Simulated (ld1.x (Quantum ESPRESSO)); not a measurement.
**Pseudopotential generation for Co: TM, PBE**

Aim: build the potential from the settings below, then test how well it stands in for the atom: other configurations, scattering, ghost states and the plane-wave cutoff that it needs.

The numbers are computed with ld1.x (Quantum ESPRESSO) 7.5 (PBE, scalar-relativistic, spin-unpolarised reference atom).

## Step 1: Settings

The settings as typed:

| Item | Value |
| --- | --- |
| element | cobalt (Co, Z = 27) |
| type | norm-conserving Troullier–Martins (Kleinman–Bylander form) |
| frozen core | [Ar] |
| valence charge | 9 |
| reference configuration | 3d7 4s1.75 4p0.25 |
| partial waves | 4s (bound): rc 1.80 bohr; 4p (bound): rc 2.05 bohr; 3d (bound): rc 1.70 bohr |
| local potential | the d channel |
| core correction | Bessel-smoothed model core inside 1.15 bohr |

The nodes and maxima of the atom's own shells, from an earlier all-electron run, set the scale for the radii.

All-electron outer shells of the reference configuration (PBE, scalar-relativistic, ld1.x):

```tsv
shell	level (eV)	outermost node (bohr)	outermost maximum (bohr)
3s	-102.91	0.31	0.66
3p	-66.14	0.28	0.68
3d	-8.69	–	0.66
4s	-5.79	0.96	2.32
4p	-1.52	1.05	3.21
```

## Step 2: The generation run

Co.in reads:

```
 &input
   title='Co', zed=27., rel=1, dft='PBE', iswitch=3,
   config='[Ar] 3d7 4s1.75 4p0.25',
   nld=3, rlderiv=2.25, eminld=-3.0, emaxld=5.0, deld=0.02
 /
 &inputp
   pseudotype=2, tm=.true., lloc=2,
   nlcc=.true., new_core_ps=.true., rcore=1.15,
   file_pseudopw='Co.UPF', file_wfcaegen='ae.wfc', file_wfcncgen='nc.wfc', file_beta='beta', file_chi='chi'
 /
3
4S  1  0   1.75   0.00  1.80  1.80  0.0
4P  2  1   0.25   0.00  2.05  2.05  0.0
3D  3  2   7.00   0.00  1.70  1.70  0.0
 &test
   configts(1)='3d7 4s1.75 4p0.25'
 /
```

Started as:

```bash
$ ld1.x < Co.in > Co.out
```

The output, Co.out (without the banner and most projector matrices):

```text
     Program LD1 v.7.5
     --------------------------- All-electron run ----------------------------

     Co
     scalar relativistic calculation

     atomic number is 27.00
     dft =PBE   lsd =0 sic =0 latt =0  beta=0.20 tr2=1.0E-14
     Exchange-correlation= PBE
                           (   1   4   3   4   0   0   0)
     mesh =1193 r(mesh) =  99.89935 a.u. xmin = -7.00 dx = 0.01250
     1 Ry =  13.60569312 eV, c = 137.03599908

     n l     nl                  e(Ry)          e(Ha)          e(eV)
     1 0     1S 1( 2.00)      -558.1197      -279.0598     -7593.6050
     2 0     2S 1( 2.00)       -66.1107       -33.0553      -899.4818
     2 1     2P 1( 6.00)       -56.6249       -28.3125      -770.4215
     3 0     3S 1( 2.00)        -7.5635        -3.7817      -102.9064
     3 1     3P 1( 6.00)        -4.8612        -2.4306       -66.1400
     3 2     3D 1( 7.00)        -0.6390        -0.3195        -8.6942
     4 0     4S 1( 1.75)        -0.4256        -0.2128        -5.7912
     4 1     4P 1( 0.25)        -0.1118        -0.0559        -1.5208

     final scf error:  4.5E-15 reached in  33 iterations

     Etot =   -2786.217148 Ry,   -1393.108574 Ha,  -37908.415492 eV

     Ekin =    2822.190974 Ry,    1411.095487 Ha,   38397.864332 eV
     Encl =   -6673.629055 Ry,   -3336.814527 Ha,  -90799.348934 eV
     Eh   =    1183.814799 Ry,     591.907400 Ha,   16106.620876 eV
     Exc  =    -118.593867 Ry,     -59.296934 Ha,   -1613.551767 eV

     normalization and overlap integrals

     s(1S/1S) =  1.000000  <r> =   0.0562  <r2> =    0.0042  r(max) =   0.0366
     s(2S/2S) =  1.000000  <r> =   0.2555  <r2> =    0.0770  r(max) =   0.2131
     s(2P/2P) =  1.000000  <r> =   0.2250  <r2> =    0.0622  r(max) =   0.1723
     s(3S/3S) =  1.000000  <r> =   0.7737  <r2> =    0.6914  r(max) =   0.6648
     s(3P/3P) =  1.000000  <r> =   0.8161  <r2> =    0.7864  r(max) =   0.6816
     s(3D/3D) =  1.000000  <r> =   1.0678  <r2> =    1.5429  r(max) =   0.6648
     s(4S/4S) =  1.000000  <r> =   2.8697  <r2> =    9.6178  r(max) =   2.3202
     s(4P/4P) =  1.000000  <r> =   4.3707  <r2> =   23.2412  r(max) =   3.2113

     ------------------------ End of All-electron run ------------------------

     --------------------- Generating NC pseudopotential ---------------------

      Generating local pot.: lloc=2, matching radius rcloc =   1.7000

      Computing core charge for nlcc:

       r > 1.15 : true rho core
      Core charge pseudized with two Bessel functions
      Integrated core pseudo-charge :   9.37

      Wfc   4S  rcut= 1.785  Using Troullier-Martins method

      Wfc   4P  rcut= 2.073  Using Troullier-Martins method

     ------------------- End of pseudopotential generation -------------------

     [... the all-electron block is printed once more ...]


     Computing logarithmic derivative in   2.24888
     Computing logarithmic derivative in   2.24888
     Computing the partial wave expansion
     R is outside the sphere for l=    0 j= 0.00
     R is outside the sphere for l=    1 j= 0.00
       no projector for channel:   2

     ---------------------- Testing the pseudopotential ----------------------

     Co
     scalar relativistic calculation

     atomic number is 27.00   valence charge is  9.00
     dft =PBE   lsd =0 sic =0 latt =0  beta=0.20 tr2=1.0E-14
     mesh =1193 r(mesh) =  99.89935 xmin = -7.00 dx = 0.01250

     n l     nl             e AE (Ry)        e PS (Ry)    De AE-PS (Ry)
     3 2     3D   1( 7.00)       -0.63901       -0.63901        0.00000
     1 0     4S   1( 1.75)       -0.42564       -0.42564       -0.00000
     2 1     4P   1( 0.25)       -0.11178       -0.11177       -0.00000

     eps = 9.1E-15  iter = 28

     Etot =   -2786.217148 Ry,   -1393.108574 Ha,  -37908.415492 eV
     Etotps =   -74.463084 Ry,     -37.231542 Ha,   -1013.121868 eV

     Ekin =      79.371089 Ry,      39.685545 Ha,    1079.898684 eV
     Encl =    -174.250045 Ry,     -87.125023 Ha,   -2370.792645 eV
     Ehrt =      52.545606 Ry,      26.272803 Ha,     714.919384 eV
     Ecxc =     -32.963351 Ry,     -16.481676 Ha,    -448.489239 eV
     (Ecc =     -18.101859 Ry,      -9.050929 Ha,    -246.288336 eV)
     Epseu=       0.833618 Ry,       0.416809 Ha,      11.341947 eV

     ---------------------- End of pseudopotential test ----------------------
```

Run time: 1.2 s. Hardware: 1 thread of Neoverse-V2, shared host. This counts the later configuration tests of the new file too.

Partial waves on a coarse radial grid (AE all-electron, PS pseudo):

| r (bohr) | 4s AE | 4s PS |
| --- | --- | --- |
| 0.103 | 0.0842 | 0.0180 |
| 0.205 | 0.1522 | 0.0360 |
| 0.308 | -0.0057 | 0.0547 |
| 0.410 | -0.1713 | 0.0739 |
| 0.513 | -0.2624 | 0.0945 |
| 0.615 | -0.2720 | 0.1163 |
| 0.718 | -0.2221 | 0.1404 |
| 0.820 | -0.1377 | 0.1670 |
| 0.923 | -0.0362 | 0.1975 |
| 1.025 | 0.0678 | 0.2323 |
| 1.128 | 0.1686 | 0.2727 |
| 1.230 | 0.2600 | 0.3180 |
| 1.332 | 0.3409 | 0.3680 |
| 1.435 | 0.4113 | 0.4209 |
| 1.538 | 0.4706 | 0.4727 |
| 1.640 | 0.5188 | 0.5190 |
| 1.743 | 0.5578 | 0.5578 |
| 1.845 | 0.5878 | 0.5878 |
| 1.948 | 0.6103 | 0.6103 |
| 2.050 | 0.6259 | 0.6259 |
| 2.153 | 0.6356 | 0.6356 |
| 2.255 | 0.6400 | 0.6400 |
| 2.358 | 0.6400 | 0.6400 |
| 2.460 | 0.6362 | 0.6362 |
| 2.562 | 0.6292 | 0.6292 |
| 2.665 | 0.6193 | 0.6193 |

## Step 3: Configuration tests

Co.test.in reads:

```
 &input
   title='Co', zed=27., rel=1, dft='PBE', iswitch=2,
   config='[Ar] 3d7 4s1.75 4p0.25'
 /
 &test
   file_pseudo='Co.UPF', nconf=8,
   configts(1)='3d7 4s1.75 4p0.25',
   configts(2)='3d7 4s2 4p0',
   configts(3)='3d7 4s1 4p0',
   configts(4)='3d7 4s0 4p0',
   configts(5)='3d5 4s0 4p0',
   configts(6)='3d8 4s1 4p0',
   configts(7)='3d7 4s1 4p1',
   configts(8)='3d8 4s0 4p0'
 /
```

Started as:

```bash
$ ld1.x < Co.test.in > Co.test.out
```

Co.test.out, the pseudopotential blocks, each with the warnings that came before it:

```text
     ---------------------- Testing the pseudopotential ----------------------

     Co
     scalar relativistic calculation

     atomic number is 27.00   valence charge is  9.00
     dft =PBE   lsd =0 sic =0 latt =0  beta=0.20 tr2=1.0E-14
     mesh =1193 r(mesh) =  99.89935 xmin = -7.00 dx = 0.01250

     n l     nl             e AE (Ry)        e PS (Ry)    De AE-PS (Ry)
     3 2     3D   1( 7.00)       -0.63901       -0.63901        0.00000
     1 0     4S   1( 1.75)       -0.42564       -0.42564       -0.00000
     2 1     4P   1( 0.25)       -0.11178       -0.11177       -0.00000

     eps = 2.6E-15  iter = 29

     Etot =   -2786.217148 Ry,   -1393.108574 Ha,  -37908.415490 eV
     Etotps =   -74.463084 Ry,     -37.231542 Ha,   -1013.121873 eV

     Ekin =      79.371089 Ry,      39.685544 Ha,    1079.898678 eV
     Encl =    -174.250045 Ry,     -87.125023 Ha,   -2370.792644 eV
     Ehrt =      52.545606 Ry,      26.272803 Ha,     714.919384 eV
     Ecxc =     -32.963351 Ry,     -16.481676 Ha,    -448.489239 eV
     (Ecc =     -18.101859 Ry,      -9.050929 Ha,    -246.288336 eV)
     Epseu=       0.833618 Ry,       0.416809 Ha,      11.341947 eV

     ---------------------- End of pseudopotential test ----------------------

     ---------------------- Testing the pseudopotential ----------------------

     Co
     [...]
     n l     nl             e AE (Ry)        e PS (Ry)    De AE-PS (Ry)
     3 2     3D   1( 7.00)       -0.60298       -0.60311        0.00013
     1 0     4S   1( 2.00)       -0.40202       -0.40199       -0.00003
     2 1     4P   1( 0.00)       -0.09383       -0.09383       -0.00000

     eps = 1.2E-15  iter = 27

     Etot =   -2786.294851 Ry,   -1393.147426 Ha,  -37909.472698 eV
     Etotps =   -74.540793 Ry,     -37.270396 Ha,   -1014.179150 eV
     dEtot_ae =      -0.077703 Ry
     dEtot_ps =      -0.077708 Ry,   Delta E=       0.000005 Ry

     [...]
     ---------------------- End of pseudopotential test ----------------------

     ---------------------- Testing the pseudopotential ----------------------

     Co
     [...]
     n l     nl             e AE (Ry)        e PS (Ry)    De AE-PS (Ry)
     3 2     3D   1( 7.00)       -1.24646       -1.24395       -0.00251
     1 0     4S   1( 1.00)       -0.93803       -0.93867        0.00064
     2 1     4P   1( 0.00)       -0.54886       -0.54935        0.00048

     eps = 5.4E-15  iter = 23

     Etot =   -2785.631149 Ry,   -1392.815574 Ha,  -37900.442564 eV
     Etotps =   -73.876815 Ry,     -36.938408 Ha,   -1005.145277 eV
     dEtot_ae =       0.585999 Ry
     dEtot_ps =       0.586269 Ry,   Delta E=      -0.000270 Ry

     [...]
     ---------------------- End of pseudopotential test ----------------------

     ---------------------- Testing the pseudopotential ----------------------

     Co
     [...]
     n l     nl             e AE (Ry)        e PS (Ry)    De AE-PS (Ry)
     3 2     3D   1( 7.00)       -1.98916       -1.98623       -0.00293
     1 0     4S   1( 0.00)       -1.53869       -1.54204        0.00335
     2 1     4P   1( 0.00)       -1.07841       -1.08103        0.00262

     eps = 5.1E-15  iter = 22

     Etot =   -2784.397424 Ry,   -1392.198712 Ha,  -37883.656885 eV
     Etotps =   -72.641251 Ry,     -36.320626 Ha,    -988.334575 eV
     dEtot_ae =       1.819724 Ry
     dEtot_ps =       1.821833 Ry,   Delta E=      -0.002109 Ry

     [...]
     ---------------------- End of pseudopotential test ----------------------

     Warning: n=1, l=0 expected 0 nodes, found 1
     Warning: n=2, l=1 expected 0 nodes, found 1
     ---------------------- Testing the pseudopotential ----------------------

     Co
     [...]
     n l     nl             e AE (Ry)        e PS (Ry)    De AE-PS (Ry)
     3 2     3D   1( 5.00)       -4.84765       -4.93303        0.08538  !
     1 0     4S   1( 0.00)       -3.32737       -3.72408        0.39671  !
     2 1     4P   1( 0.00)       -2.68132       -2.68132        0.00000

     eps = 3.7E-17  iter = 14

     Etot =   -2777.692752 Ry,   -1388.846376 Ha,  -37792.435173 eV
     Etotps =   -65.857066 Ry,     -32.928533 Ha,    -896.031027 eV
     dEtot_ae =       8.524396 Ry
     dEtot_ps =       8.606018 Ry,   Delta E=      -0.081622 Ry

     [...]
     ---------------------- End of pseudopotential test ----------------------

     ---------------------- Testing the pseudopotential ----------------------

     Co
     [...]
     n l     nl             e AE (Ry)        e PS (Ry)    De AE-PS (Ry)
     3 2     3D   1( 8.00)       -0.31141       -0.29967       -0.01174  !
     1 0     4S   1( 1.00)       -0.32150       -0.32609        0.00458
     2 1     4P   1( 0.00)       -0.05948       -0.06170        0.00223

     eps = 1.8E-15  iter = 27

     Etot =   -2786.383253 Ry,   -1393.191627 Ha,  -37910.675469 eV
     Etotps =   -74.619504 Ry,     -37.309752 Ha,   -1015.250073 eV
     dEtot_ae =      -0.166105 Ry
     dEtot_ps =      -0.156420 Ry,   Delta E=      -0.009686 Ry

     [...]
     ---------------------- End of pseudopotential test ----------------------

     ---------------------- Testing the pseudopotential ----------------------

     Co
     [...]
     n l     nl             e AE (Ry)        e PS (Ry)    De AE-PS (Ry)
     3 2     3D   1( 7.00)       -0.73593       -0.73596        0.00003
     1 0     4S   1( 1.00)       -0.48673       -0.48685        0.00012
     2 1     4P   1( 1.00)       -0.15575       -0.15576        0.00001

     eps = 5.7E-15  iter = 16

     Etot =   -2785.975082 Ry,   -1392.987541 Ha,  -37905.122020 eV
     Etotps =   -74.220961 Ry,     -37.110480 Ha,   -1009.827613 eV
     dEtot_ae =       0.242066 Ry
     dEtot_ps =       0.242124 Ry,   Delta E=      -0.000058 Ry

     [...]
     ---------------------- End of pseudopotential test ----------------------

     ---------------------- Testing the pseudopotential ----------------------

     Co
     [...]
     n l     nl             e AE (Ry)        e PS (Ry)    De AE-PS (Ry)
     3 2     3D   1( 8.00)       -0.89978       -0.88209       -0.01769  !
     1 0     4S   1( 0.00)       -0.82023       -0.82641        0.00618  !
     2 1     4P   1( 0.00)       -0.46842       -0.47418        0.00575  !

     eps = 4.4E-15  iter = 19

     Etot =   -2785.819239 Ry,   -1392.909620 Ha,  -37903.001666 eV
     Etotps =   -74.050011 Ry,     -37.025005 Ha,   -1007.501720 eV
     dEtot_ae =       0.397909 Ry
     dEtot_ps =       0.413074 Ry,   Delta E=      -0.015165 Ry

     [...]
     ---------------------- End of pseudopotential test ----------------------
```

The tests as a table, with energies relative to 3d7 4s1.75 4p0.25. A star marks tests that logged a warning.

| valence configuration | charge | ΔE all-electron (eV) | error AE − PS (meV) |
| --- | --- | --- | --- |
| 3d7 4s2 4p0 | 0 | -1.057 | +0.1 |
| 3d7 4s1 4p0 | +1 | 7.973 | -3.7 |
| 3d7 4s0 4p0 | +2 | 24.759 | -29 |
| 3d5 4s0 4p0 * | +4 | 115.980 | -1111 |
| 3d8 4s1 4p0 | 0 | -2.260 | -132 |
| 3d7 4s1 4p1 | 0 | 3.293 | -0.8 |
| 3d8 4s0 4p0 | +1 | 5.414 | -206 |

## Step 4: Logarithmic derivatives

Taken from the files of the generation run. The phase is arctan(r·u′/u) with u = r·R, unwrapped, with energies in Ry. A pole is an energy at which the radial function vanishes at the test radius. The pseudo phase is shifted by a multiple of π to meet the all-electron one at the reference energy. Levels narrower than the energy grid can be missing from the poles. The last column is the largest difference on the grid between −1 and +1 Ry.

```tsv
channel	radius (bohr)	reference (Ry)	poles AE	poles PS	window around the reference with phases within 0.05 rad (Ry)	largest difference near zero (rad)
s	2.25	-0.43	2.65	2.27	below 2.8	0.014
p	2.25	-0.11	3.86	3.64	above -2.9	0.005
d	2.25	-0.64	-0.43	-0.42	below 1.0	0.040
```

Phases (rad) along the scan:

| E (Ry) | d AE | d PS | s AE | s PS |
| --- | --- | --- | --- | --- |
| -3.00 | 1.319 | 1.321 | 1.252 | 1.249 |
| -2.52 | 1.295 | 1.297 | 1.208 | 1.204 |
| -2.04 | 1.259 | 1.262 | 1.142 | 1.138 |
| -1.56 | 1.196 | 1.201 | 1.035 | 1.031 |
| -1.08 | 1.006 | 1.016 | 0.832 | 0.829 |
| -0.60 | -1.247 | -1.247 | 0.378 | 0.377 |
| -0.12 | -1.751 | -1.740 | -0.443 | -0.446 |
| 0.36 | -1.877 | -1.856 | -1.018 | -1.027 |
| 0.84 | -1.992 | -1.952 | -1.272 | -1.287 |
| 1.32 | -2.159 | -2.074 | -1.403 | -1.422 |
| 1.80 | -2.482 | -2.271 | -1.482 | -1.507 |
| 2.28 | -3.154 | -2.651 | -1.537 | -1.572 |
| 2.76 | -3.893 | -3.318 | -1.580 | -1.630 |
| 3.24 | -4.265 | -3.920 | -1.616 | -1.692 |
| 3.72 | -4.443 | -4.237 | -1.649 | -1.778 |
| 4.20 | -4.544 | -4.402 | -1.682 | -1.946 |
| 4.68 | -4.611 | -4.500 | -1.718 | -2.542 |

## Step 5: Plane-wave convergence, by spherical Bessel functions

This step uses the generator's waves and projectors in a separate script. Basis: spherical Bessel functions vanishing at 20 bohr, q² up to the cutoff; potential fixed at the reference.

All-electron valence levels (Ry): 4s -0.4256, 4p -0.1118, 3d -0.6390. The lowest levels of each channel (Ry) by cutoff; the last column sums, over occupied levels, occupation times the distance from the level at 400 Ry. A positive value at high cutoff is not a bound level.

| cutoff (Ry) | s #1 | s #2 | p #1 | p #2 | d #1 | f #1 | Σ f·Δε (mRy) |
| --- | --- | --- | --- | --- | --- | --- | --- |
| 8 | -0.4335 | -0.0130 | -0.1111 | 0.0325 | 0.0444 | 0.0983 | 4797.8 |
| 15 | -3.8427 | -0.4177 | -0.1117 | 0.0325 | 0.0442 | 0.0983 | 4796.1 |
| 30 | -9.3652 | -0.4252 | -1.2544 | -0.1117 | 0.0415 | 0.0983 | 4764.8 |
| 45 | -10.8180 | -0.4254 | -2.4697 | -0.1117 | -0.2629 | 0.0983 | 2633.1 |
| 60 | -11.0953 | -0.4256 | -2.9007 | -0.1118 | -0.5591 | 0.0983 | 559.3 |
| 90 | -11.1254 | -0.4256 | -3.0506 | -0.1118 | -0.6376 | 0.0983 | 9.7 |
| 140 | -11.1285 | -0.4256 | -3.0515 | -0.1118 | -0.6388 | 0.0983 | 1.5 |
| 160 | -11.1287 | -0.4256 | -3.0517 | -0.1118 | -0.6389 | 0.0983 | 0.7 |
| 200 | -11.1288 | -0.4256 | -3.0519 | -0.1118 | -0.6390 | 0.0983 | 0.0 |
| 400 | -11.1288 | -0.4256 | -3.0520 | -0.1118 | -0.6390 | 0.0983 | 0.0 |

The sum stays within 10 mRy from 90 Ry and within 1 mRy from 160 Ry. The sum leaves out empty levels, which can need more. Ghost test: ghost states, bound below the all-electron valence or empty levels of the same l: s at -151.4 eV, p at -41.5 eV.

## Step 6: What came out

| quantity | value |
| --- | --- |
| cutoffs for 10 and 1 mRy, occupied levels | 90 Ry and 160 Ry |
| bound ghosts | s at -151.41 eV, p at -41.52 eV |
| largest test error (AE − PS) | -1111 meV, for 3d5 4s0 4p0 (this test logged a warning) |
| largest phase difference near zero energy, channels read | 0.040 rad |

It has a bound ghost (s, p), a state that the atom doesn't have, and that rules the file out. The worst unpolarised test, 3d5 4s0 4p0, is off by 1111 meV on 116.0 eV; by total energies transferability rates as poor. That test lies far up in energy; among those under 40 eV, nearer to bonding, the largest error is 206 meV. By its cutoff, 90 Ry for the looser tolerance, it is hard. The slowest occupied level is 3d: taken alone it needs 100 Ry to come within 1 mRy, against 25 Ry for 4s. Of the channels read, d scatters worst near zero energy, by up to 0.04 rad. These are tests on the free atom; a crystal test is still owed.
